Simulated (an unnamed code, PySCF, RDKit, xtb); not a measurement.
# [Si2H3Cl2]+: a search for the lowest isomer

Given the formula [Si2H3Cl2]+ (charge +1) and nothing else, which arrangement of the atoms is the most stable in the gas at 298.15 K, and what are its properties?

The funnel: GFN2-xTB relaxations, single points with a density functional, relaxations at PBE0-D3(BJ)/def2-SVP, harmonic vibrations, and a last energy at a higher level. All values are calculated.

7 further runs of the same task are left out: 7 set aside as unsound or not needed.

## (1) Drawing up candidates

All bonding patterns within simple valence rules are listed by program: one Lewis structure each, at most two rings and one unusual centre or charged pair. O–O, O–halogen and N–halogen bonds and N–N–N chains are not drawn. That gives 3 candidates.

```
label              SMILES     spin
 c662    Cl[SiH+][SiH2]Cl  singlet
 c825   [SiH3][Si+](Cl)Cl  singlet
 c867  [SiH2+][SiH](Cl)Cl  singlet
```

Candidates are built by distance geometry, with a force field where one applies, in up to four conformers (letters a to d). 10 starts with atoms placed at random are added, to find patterns that the rules miss.

## (2) Cheap relaxation of all starts

All 15 starts are relaxed the same way. One of them, c306 (atoms placed at random), in full:

The input, start.xyz:

```xyz
7
c306
Cl     0.330910     0.709610    -1.827400
Cl     0.651090     1.442810     1.615800
Si     0.733610    -0.612660    -0.046400
Si    -1.407190    -1.311530    -0.935920
H      2.275340    -0.401830     0.193680
H      0.288530    -1.859090     0.371330
H      1.438150     0.194910    -0.731460
```

Command:

```
$ xtb start.xyz --gfn 2 --opt --chrg 1
```

The log of the run, cut to the lines that bear on the results:

```text
* xtb version 6.7.1
[...]
          :  # basis functions                  43          :
[...]
          :  # electrons                        24          :
[...]
          :  Hamiltonian                  GFN2-xTB          :
[...]
          :  net charge                          1          :
          :  unpaired electrons                  0          :
[...]
   *** convergence criteria satisfied after 21 iterations ***
[...]
   *** GEOMETRY OPTIMIZATION CONVERGED AFTER 22 ITERATIONS ***
[...]
   *** convergence criteria satisfied after 3 iterations ***
[...]
         ::                     SUMMARY                     ::
         :::::::::::::::::::::::::::::::::::::::::::::::::::::
         :: total energy             -13.656547015298 Eh    ::
         :: gradient norm              0.000417924978 Eh/a0 ::
         :: HOMO-LUMO gap              1.487731258063 eV    ::
         ::.................................................::
         :: SCC energy               -13.692460766604 Eh    ::
         :: -> isotropic ES            0.115770166551 Eh    ::
         :: -> anisotropic ES         -0.020678425677 Eh    ::
         :: -> anisotropic XC         -0.022695576547 Eh    ::
         :: -> dispersion             -0.005021447359 Eh    ::
         :: repulsion energy           0.035913751305 Eh    ::
         :: add. restraining           0.000000000000 Eh    ::
         :: total charge               1.000000000000 e     ::
         :::::::::::::::::::::::::::::::::::::::::::::::::::::
[...]
        12        2.0000           -0.5361065             -14.5882 (HOMO)
        13                         -0.4814334             -13.1005 (LUMO)
[...]
          | TOTAL ENERGY              -13.656547015298 Eh   |
          | GRADIENT NORM               0.000417924978 Eh/α |
          | HOMO-LUMO GAP               1.487731258063 eV   |
           -------------------------------------------------
[...]
```

## (3) The minima found

13 of the 15 relaxations converged. 13 distinct structures remain:

```
label   start             SMILES after     spin  energy (kcal/mol)           note
c662a   drawn         Cl[SiH+][SiH2]Cl  singlet                0.0               
c662c   drawn         Cl[SiH+][SiH2]Cl  singlet                0.1               
c662b   drawn         Cl[SiH+][SiH2]Cl  singlet                0.5               
c825a   drawn        [SiH3][Si+](Cl)Cl  singlet                1.1               
c867a   drawn       [SiH2+][SiH](Cl)Cl  singlet                9.3               
 c586  random    [SiH][Cl][SiH2][Cl] ‡  singlet               14.3               
 c483  random   [ClH].[SiH2][Si][Cl] ‡  singlet               40.5     fell apart
 c060  random   [ClH].[SiH2][Si][Cl] ‡  singlet               41.4     fell apart
 c306  random    [Cl][SiH2][Si][ClH] ‡  singlet               50.6               
 c641  random   [ClH].[SiH][Cl][SiH] ‡  singlet               71.9  loosely bound
 c967  random  [SiH][Cl][H][Cl][SiH] ‡  singlet               75.8      H-bridged
 c978  random  [ClH].[SiH].[SiH][Cl] ‡  singlet               81.9  loosely bound
 c761  random  [ClH].[SiH2].[Si][Cl] ‡  singlet               83.2     fell apart
```

‡ marks the bonded skeleton alone, with all bonds drawn single: no Lewis structure was assigned that passes a check against the bond lengths.

## (4) Screening with a density functional

A choice of the minima (the low ones first, few conformers of a pattern, up to a cap) and the lowest that fell apart get a single point at r2SCAN-D4/def2-SVP on the tight-binding geometry, and one at HF/STO-3G for comparison. The lowest singlets are also tried as triplets at the same geometry (label ending in t). Within 25 kcal/mol but not screened, among others: c662b. The first, c662a:

The input, input.yaml:

```yaml
crystal:
  periodic: [false, false, false]
  atoms:
    - {symbol: Cl, position_ang: [1.260489, -0.953664, -0.262632]}
    - {symbol: Cl, position_ang: [-1.642363, 2.377764, 2.667649]}
    - {symbol: Si, position_ang: [-0.038807, -0.455824, 1.113958]}
    - {symbol: Si, position_ang: [-1.359526, 1.544223, 0.893008]}
    - {symbol: H, position_ang: [-0.009793, -1.454554, 2.185643]}
    - {symbol: H, position_ang: [-2.589401, 1.074656, 0.252941]}
    - {symbol: H, position_ang: [-0.553630, 2.367288, -0.013749]}
basis:
  gaussian:
    orbitals: def2-SVP
total_charge: 1
hamiltonian:
  xc: {name: r2SCAN}
  dispersion: d4
output: {orbitals: {seedname: orbitals}}
scf:
  lower_state_search: "off"
```

Command:

```
$ dft run input.yaml --threads 1 --pin off --max-ram 2610MiB --events-out events.jsonl --progress --plain --runs-dir runs
```

The log of the run, cut to the lines that bear on the results:

```text
Warning: RAYON_NUM_THREADS=1 ignored (pool sized by the plan → 1); use --threads N
Functional definition: r2SCAN
  name "r2SCAN"
[...]
956 factors; their error is unknown
[...]
mean field -40827.01966849 eV, -1500.3652992692 hartree, gradient 4.4e-6 eV, S^2 0.000000; 0 other end points of the search recorded, 0 dependent functions left out
reference -40827.01967705 eV, -1500.3652995838 hartree; 32, 32 occupied and 55, 55 virtual orbitals, 956 factors
Total energy: -40827.06380842 eV, -1500.3669213815 hartree
Checks for a lower state left out: stability, starts, cluster_reference, orbital_swaps, neighbouring_geometries, increment
```

Run time: 1.5 s. Hardware: 1 thread of Intel Xeon 6975P-C (Granite Rapids), shared host.

Relative energies in kcal/mol, each column from its lowest structure that stays in one piece:

```
 label                  SMILES     spin  GFN2-xTB  HF/STO-3G  r2SCAN-D4/def2-SVP
 c825a       [SiH3][Si+](Cl)Cl  singlet       1.1        0.0                 0.0
 c662a        Cl[SiH+][SiH2]Cl  singlet       0.0        6.3                11.0
 c662c        Cl[SiH+][SiH2]Cl  singlet       0.1        6.3                11.6
 c867a      [SiH2+][SiH](Cl)Cl  singlet       9.3       12.0                18.3
  c586   [SiH][Cl][SiH2][Cl] ‡  singlet      14.3        8.0                31.8
c662at        Cl[SiH+][SiH2]Cl  triplet         –          –                74.4
  c483  [ClH].[SiH2][Si][Cl] ‡  singlet      40.5       78.6                74.4
c825at       [SiH3][Si+](Cl)Cl  triplet         –          –                90.7
```

‡ marks the bonded skeleton alone, with all bonds drawn single: no Lewis structure was assigned that passes a check against the bond lengths.

Measured from c825a, GFN2-xTB misplaces c586 by 19 kcal/mol against r2SCAN-D4/def2-SVP, so minima dropped on its energies alone could hide the lowest isomer.

## (5) Refinement at PBE0-D3(BJ)/def2-SVP

4 candidates are relaxed at PBE0-D3(BJ)/def2-SVP (chosen among the lowest in one piece). The first, c825a:

The input, input.yaml:

```yaml
crystal:
  periodic: [false, false, false]
  atoms:
    - {symbol: Cl, position_ang: [-0.031500, 0.617711, -2.639462]}
    - {symbol: Cl, position_ang: [-3.106956, -0.199873, -3.425379]}
    - {symbol: Si, position_ang: [-1.999180, -1.187114, 0.116455]}
    - {symbol: Si, position_ang: [-1.704977, -0.229208, -2.047346]}
    - {symbol: H, position_ang: [-2.504024, -0.097711, 0.955834]}
    - {symbol: H, position_ang: [-0.674102, -1.667551, 0.513268]}
    - {symbol: H, position_ang: [-2.966681, -2.271414, -0.073421]}
basis:
  gaussian:
    orbitals: def2-SVP
total_charge: 1
hamiltonian:
  xc: pbe0
  dispersion: d3bj
scf:
  lower_state_search: "off"
relax:
  f_tol: 0.003
```

Command:

```
$ dft run input.yaml --threads 1 --pin off --max-ram 2610MiB --events-out events.jsonl --progress --plain --runs-dir runs
```

The log of the run, cut to the lines that bear on the results:

```text
Warning: RAYON_NUM_THREADS=1 ignored (pool sized by the plan → 1); use --threads N
[...]
Functional definition: PBE0
  name "PBE0"
[...]
850 factors; integrals over basis functions are off by at most 4.0e-4 eV
[...]
mean field -40815.59417384 eV, -1499.9454200854 hartree, gradient 8.3e-6 eV, S^2 0.000000; 0 other end points of the search recorded, 0 dependent functions left out
[...]
Atom 3 at    -1.703809    -0.253384    -2.021788 Å, force     0.000141    -0.000657    -0.000001 eV/Å
Atom 4 at    -2.503758    -0.042249     0.899838 Å, force    -0.000261     0.000742     0.000585 eV/Å
Atom 5 at    -0.627600    -1.653682     0.485930 Å, force     0.000503    -0.000205    -0.000291 eV/Å
Atom 6 at    -2.996933    -2.280477    -0.117531 Å, force    -0.000267    -0.000630    -0.000510 eV/Å
Dipole moment:    -0.077040    -0.268334     0.581407 e Å
Checks for a lower state left out: stability, starts, cluster_reference, orbital_swaps, neighbouring_geometries, increment
```

Run time: 12 s. Hardware: 1 thread of Intel Xeon 6975P-C (Granite Rapids), shared host.

Energy change by step (eV): 0.0000, -0.0458, -0.0525, -0.0526, -0.0527, -0.0528.

After the run. Bond lengths: Cl1–Si4 1.990 Å, Cl2–Si4 1.990 Å, Si3–Si4 2.376 Å, Si3–H5 1.487 Å, Si3–H6 1.484 Å, Si3–H7 1.484 Å. Angles: Cl1–Si4–Cl2 114.5°, Cl1–Si4–Si3 122.8°, Cl2–Si4–Si3 122.8°, Si4–Si3–H5 101.1°, Si4–Si3–H6 102.8°, Si4–Si3–H7 102.8°, H5–Si3–H6 115.2°, H5–Si3–H7 115.2°, H6–Si3–H7 116.6°.

## (6) After refinement

```
label     spin  r2SCAN-D4/def2-SVP (kcal/mol)  PBE0-D3(BJ)/def2-SVP, relaxed (kcal/mol)  time                                 note
c825a  singlet                            0.0                                       0.0  12 s                                     
c867a  singlet                           18.3                                       2.5  22 s                same minimum as c662c
c662c  singlet                           11.6                                       2.5  32 s  rearranged to Cl[Si@H]1[SiH2][Cl+]1
c662a  singlet                           11.0                                       9.0  12 s
```

c825a: Bond lengths: Cl1–Si4 1.990 Å, Cl2–Si4 1.990 Å, Si3–Si4 2.376 Å, Si3–H5 1.487 Å, Si3–H6 1.484 Å, Si3–H7 1.484 Å. Angles: Cl1–Si4–Cl2 114.5°, Cl1–Si4–Si3 122.8°, Cl2–Si4–Si3 122.8°, Si4–Si3–H5 101.1°, Si4–Si3–H6 102.8°, Si4–Si3–H7 102.8°, H5–Si3–H6 115.2°, H5–Si3–H7 115.2°, H6–Si3–H7 116.6°.

c867a: Bond lengths: Cl1–Si3 2.245 Å, Cl2–Si4 2.001 Å, Si3–Si4 2.277 Å, Si3–H5 1.479 Å, Si3–H6 1.479 Å, Si4–H7 1.477 Å. Angles: Cl1–Si3–Si4 60.6°, Cl2–Si4–Si3 119.5°, Cl1–Si3–H5 107.1°, Cl1–Si3–H6 107.2°, Si4–Si3–H5 118.9°, Si4–Si3–H6 120.5°, Cl2–Si4–H7 116.2°, Si3–Si4–H7 124.1°, H5–Si3–H6 120.1°.

c662c: Bond lengths: Cl1–Si3 2.001 Å, Cl2–Si4 2.245 Å, Si3–Si4 2.277 Å, Si3–H5 1.477 Å, Si4–H6 1.479 Å, Si4–H7 1.479 Å. Angles: Cl1–Si3–Si4 119.6°, Cl2–Si4–Si3 60.6°, Cl1–Si3–H5 116.2°, Si4–Si3–H5 124.1°, Cl2–Si4–H6 107.1°, Cl2–Si4–H7 107.1°, Si3–Si4–H6 120.5°, Si3–Si4–H7 118.9°, H6–Si4–H7 120.1°.

c662a: Bond lengths: Cl1–Si3 1.992 Å, Cl2–Si4 2.039 Å, Si3–Si4 2.385 Å, Si3–H5 1.487 Å, Si4–H6 1.483 Å, Si4–H7 1.482 Å. Angles: Cl1–Si3–Si4 122.5°, Cl2–Si4–Si3 98.4°, Cl1–Si3–H5 112.0°, Si4–Si3–H5 125.4°, Cl2–Si4–H6 114.2°, Cl2–Si4–H7 114.3°, Si3–Si4–H6 105.7°, Si3–Si4–H7 105.4°, H6–Si4–H7 116.2°.

## (7) Vibrations and thermal terms

The lowest few in one piece go on as finalists. Harmonic vibrations at PBE0-D3(BJ)/def2-SVP test each finalist and give the zero-point energy and the thermal terms. The first, c825a:

The input, input.yaml:

```yaml
crystal:
  periodic: [false, false, false]
  atoms:
    - {symbol: Cl, position_ang: [-0.007821, 0.620666, -2.588590]}
    - {symbol: Cl, position_ang: [-3.148567, -0.214424, -3.390273]}
    - {symbol: Si, position_ang: [-1.998932, -1.211610, 0.132364]}
    - {symbol: Si, position_ang: [-1.703809, -0.253384, -2.021788]}
    - {symbol: H, position_ang: [-2.503758, -0.042249, 0.899838]}
    - {symbol: H, position_ang: [-0.627600, -1.653682, 0.485930]}
    - {symbol: H, position_ang: [-2.996933, -2.280477, -0.117531]}
basis:
  gaussian:
    orbitals: def2-SVP
scf:
  lower_state_search: "off"
hamiltonian:
  xc: {name: PBE0}
  dispersion: d3bj
total_charge: 1
phonons: {}
```

Command:

```
$ dft run input.yaml --threads 1 --pin off --max-ram 2610MiB --events-out events.jsonl --progress --plain --runs-dir runs
```

The log of the run, cut to the lines that bear on the results:

```text
Warning: RAYON_NUM_THREADS=1 ignored (pool sized by the plan → 1); use --threads N
Functional definition: PBE0
  name "PBE0"
[...]
854 factors; integrals over basis functions are off by at most 4.0e-4 eV
[...]
mean field -40815.64632162 eV, -1499.9473364806 hartree, gradient 5.9e-6 eV, S^2 0.000000; 0 other end points of the search recorded, 0 dependent functions left out
[...]
reference -40815.64634557 eV, -1499.9473373610 hartree; 32, 32 occupied and 55, 55 virtual orbitals, 854 factors
[...]
WARN: phonons: modes at or below zero, which the zero-point energy, F, S and C_V leave out: 1, the lowest at -15.48 cm⁻¹. A minimum has none, and a first-order saddle one
[...]
Atom 4 at    -2.503758    -0.042249     0.899838 Å, force    -0.000256     0.000738     0.000582 eV/Å
Atom 5 at    -0.627600    -1.653682     0.485930 Å, force     0.000512    -0.000208    -0.000289 eV/Å
Atom 6 at    -2.996933    -2.280477    -0.117531 Å, force    -0.000265    -0.000631    -0.000508 eV/Å
Dipole moment:    -0.077038    -0.268334     0.581406 e Å
Vibrations: -15.48 99.13 156.16 175.10 331.29 502.51 511.45 632.17 707.16 804.96 891.54 892.48 2261.22 2297.40 2312.00 cm⁻¹, zero-point energy 0.779523 eV
Checks for a lower state left out: stability, starts, cluster_reference, orbital_swaps, neighbouring_geometries, increment
```

Run time: 58 s. Hardware: 1 thread of Intel Xeon 6975P-C (Granite Rapids), shared host.

## (8) c662a is a saddle point: moving off it

The lowest mode of c662a is imaginary, 21i cm⁻¹. The structure is pushed 0.25 Å along it and relaxed again.

The input, input.yaml:

```yaml
crystal:
  periodic: [false, false, false]
  atoms:
    - symbol: Cl
      position_ang: [1.283669, -1.013039, -0.229836]
    - symbol: Cl
      position_ang: [-1.453710, 2.088678, 2.745304]
    - symbol: Si
      position_ang: [-0.152691, -0.450907, 1.053464]
    - symbol: Si
      position_ang: [-1.434534, 1.539104, 0.779479]
    - symbol: H
      position_ang: [-0.227945, -1.342024, 2.245442]
    - symbol: H
      position_ang: [-2.746810, 1.112626, 0.235551]
    - symbol: H
      position_ang: [-0.629524, 2.430851, -0.094621]
basis:
  gaussian: {orbitals: def2-SVP}
total_charge: 1
hamiltonian: {xc: {name: PBE0}, dispersion: d3bj}
scf: {lower_state_search: "off"}
relax: {f_tol: 0.003}
```

Command:

```
$ dft run input.yaml --threads 1 --pin off --max-ram 2610MiB --events-out events.jsonl --progress --plain --runs-dir runs
```

The log of the run, cut to the lines that bear on the results:

```text
Warning: RAYON_NUM_THREADS=1 ignored (pool sized by the plan → 1); use --threads N
[...]
Functional definition: PBE0
  name "PBE0"
[...]
858 factors; integrals over basis functions are off by at most 1.2e-4 eV
[...]
mean field -40815.25753912 eV, -1499.9330489876 hartree, gradient 8.6e-6 eV, S^2 0.000000; 0 other end points of the search recorded, 0 dependent functions left out
[...]
Atom 3 at    -1.543864     1.373687     0.422045 Å, force    -0.000052     0.000516    -0.000549 eV/Å
Atom 4 at    -0.743011    -1.473762     1.967179 Å, force    -0.000213     0.000094     0.000007 eV/Å
Atom 5 at    -3.004060     1.365214     0.659814 Å, force     0.000157    -0.000002     0.000178 eV/Å
Atom 6 at    -0.937028     2.414675    -0.435875 Å, force    -0.000200    -0.000338     0.000417 eV/Å
Dipole moment:    -0.736293     0.018081    -0.313951 e Å
Checks for a lower state left out: stability, starts, cluster_reference, orbital_swaps, neighbouring_geometries, increment
```

It took 41 s on 1 thread of Intel Xeon 6975P-C (Granite Rapids), shared host.

The energy changes by -6.46 kcal/mol.

## (9) Zero-point energy and free-energy terms

At 298.15 K and 1 atm, ideal gas, rigid rotor and harmonic oscillator:

```
label                 SMILES     spin  point group  lowest mode (cm⁻¹)  zero-point (kcal/mol)  G − E (kcal/mol)
c825a      [SiH3][Si+](Cl)Cl  singlet           Cs                 15i                   18.0              -1.8
c662c  Cl[Si@H]1[SiH2][Cl+]1  singlet           C1                 133                   18.5              -1.4
```

Chiral structures get −RT ln 2 for their mirror image.

c825a keeps an imaginary mode, a small one that points to a nearly free motion; the harmonic terms are rough for it.

## (10) Energies at the top level

Single points at CCSD(T)/def2-SVP + MP2/def2-TZVPP - MP2/def2-SVP on the refined geometries decide the order.

c825a, CCSD(T)/def2-SVP:

The input, input.yaml:

```yaml
crystal:
  periodic: [false, false, false]
  atoms:
    - {symbol: Cl, position_ang: [-0.007821, 0.620666, -2.588590]}
    - {symbol: Cl, position_ang: [-3.148567, -0.214424, -3.390273]}
    - {symbol: Si, position_ang: [-1.998932, -1.211610, 0.132364]}
    - {symbol: Si, position_ang: [-1.703809, -0.253384, -2.021788]}
    - {symbol: H, position_ang: [-2.503758, -0.042249, 0.899838]}
    - {symbol: H, position_ang: [-0.627600, -1.653682, 0.485930]}
    - {symbol: H, position_ang: [-2.996933, -2.280477, -0.117531]}
basis:
  gaussian:
    orbitals: def2-SVP
correlation:
  method: ccsd_t
  frozen_orbitals: {H: 0, Si: 5, Cl: 5}
total_charge: 1
```

Command:

```
$ dft run input.yaml --threads 1 --pin off --max-ram 2610MiB --events-out events.jsonl --progress --plain --runs-dir runs
```

The log of the run, cut to the lines that bear on the results:

```text
Warning: RAYON_NUM_THREADS=1 ignored (pool sized by the plan → 1); use --threads N
Functional definition: HF
  name "HF"
[...]
804 factors; integrals over basis functions are off by at most 1.0e-3 eV
[...]
mean field -40760.99544762 eV, -1497.9389539051 hartree, gradient 1.1e-6 eV, S^2 0.000000; 0 other end points of the search recorded, 0 dependent functions left out
20 core orbitals not correlated: weight in the atoms' cores, before any rotation towards them, 1.000 or more for the frozen orbitals, at most 0.000 for the correlated occupied ones
reference -40760.99544762 eV, -1497.9389539051 hartree; 12, 12 occupied and 55, 55 virtual orbitals, 804 factors
second order -12.02025177 eV of doubles, -0.00000000 eV of singles
cycle   1  -13.02484054 eV  change    -1.0e0 eV  update   9.3e-2
[...]
cycle   9  -13.46770427 eV  change   -8.7e-6 eV  update   1.4e-5
perturbative correction -0.38315817 eV, -0.0140808030 hartree
Total energy: -40774.84631006 eV, -1498.4479637111 hartree
```

Wall time 3 s (1 thread of Intel Xeon 6975P-C (Granite Rapids), shared host).

## (11) c825a at MP2/def2-TZVPP

Changes to input.yaml since step 10:

```diff
@@ -12,6 +12,6 @@
   gaussian:
-    orbitals: def2-SVP
+    orbitals: def2-TZVPP
+total_charge: 1
 correlation:
-  method: ccsd_t
+  method: mp2
   frozen_orbitals: {H: 0, Si: 5, Cl: 5}
-total_charge: 1
```

Command:

```
$ dft run input.yaml --threads 1 --pin off --max-ram 2610MiB --events-out events.jsonl --progress --plain --runs-dir runs
```

The log of the run, cut to the lines that bear on the results:

```text
Warning: RAYON_NUM_THREADS=1 ignored (pool sized by the plan → 1); use --threads N
Functional definition: HF
  name "HF"
[...]
1220 factors; integrals over basis functions are off by at most 8.3e-4 eV
[...]
mean field -40775.48276739 eV, -1498.4713530868 hartree, gradient 1.4e-6 eV, S^2 0.000000; 0 other end points of the search recorded, 0 dependent functions left out
20 core orbitals not correlated: weight in the atoms' cores, before any rotation towards them, 1.000 or more for the frozen orbitals, at most 0.000 for the correlated occupied ones
reference -40775.48276739 eV, -1498.4713530868 hartree; 12, 12 occupied and 178, 178 virtual orbitals, 1220 factors
second order -16.07538118 eV of doubles, -0.00000000 eV of singles
Total energy: -40791.55814857 eV, -1499.0621124488 hartree
```

It took 4.8 s on 1 thread of Intel Xeon 6975P-C (Granite Rapids), shared host.

(Part 1 of 2 ends here.)
